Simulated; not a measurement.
## CH5Al2ClSn, SMILES [AlH2][CH]1[AlH][SnH]1[Cl]: a comparison of dispersion corrections

Computed with the program's Python interface.

Contents of `ch5al2clsn.xyz`:
```text
10

Al   -1.16330    0.02720    1.49530
C     0.54950    0.21630    0.57320
Al    1.01680   -1.38680   -0.42130
Sn    0.43790    1.04530   -1.39410
Cl   -1.70810    0.71560   -2.48060
H    -1.98070    1.41150    1.93550
H    -1.72330   -1.35660    1.94790
H     1.41100    0.69840    1.15540
H     1.48440   -2.90450   -0.47900
H     1.75880    1.48250   -2.32910
```

The script, `ch5al2clsn.py`:
```python
"""Dispersion corrections for CH5Al2ClSn."""

from dataclasses import dataclass

import dft as az


@dataclass(frozen=True)
class RunConfig:
    basis: str = "def2-SVP"


cfg = RunConfig()


def main() -> None:
    geometry = az.Crystal.molecule_from_extxyz("ch5al2clsn.xyz")

    job = geometry.calculation().basis(gaussian=cfg.basis)
    for name in ["r2scan", "pbe"]:
        for correction in ("d3bj", "d4"):
            rep = job.functional(name, dispersion=correction).run().report
            print(f"{name:8s} {correction:5s} total {rep['free_energy_ev']:.5f} eV, of which dispersion {1000 * rep['dispersion']['energy']['ev']:.2f} meV")


if __name__ == "__main__":
    main()
```

`python ch5al2clsn.py` gives:
```text
DeckWarning: the engine holds no damping parameters fitted to this dispersion correction and functional, so the run takes those fitted to r2scan beside the three-body term, which d3bj leaves out (hamiltonian.dispersion, under Limitations)
r2scan   d3bj  total -32655.00309 eV, of which dispersion -83.88 meV
r2scan   d4    total -32654.99107 eV, of which dispersion -71.86 meV
pbe      d3bj  total -32641.52160 eV, of which dispersion -278.65 meV
pbe      d4    total -32641.55164 eV, of which dispersion -308.69 meV
```
(Warnings from the package without file and line.)

Reading the output:
- Total energies depend on the basis set; only differences at equal settings carry meaning.
- The geometry is a force-field or estimated start, not a minimum of this method, and the basis set is short of its limit. D4 holds the three-body term, and d3bj doesn't.
- def2 sets replace the cores of elements past krypton by effective core potentials.
- A dispersion term here runs with damping parameters fitted for another variant or functional.
- Hardware and time: 42 s on 1 thread of Arm Neoverse V1, on a shared host, peak memory 0.25 GiB.
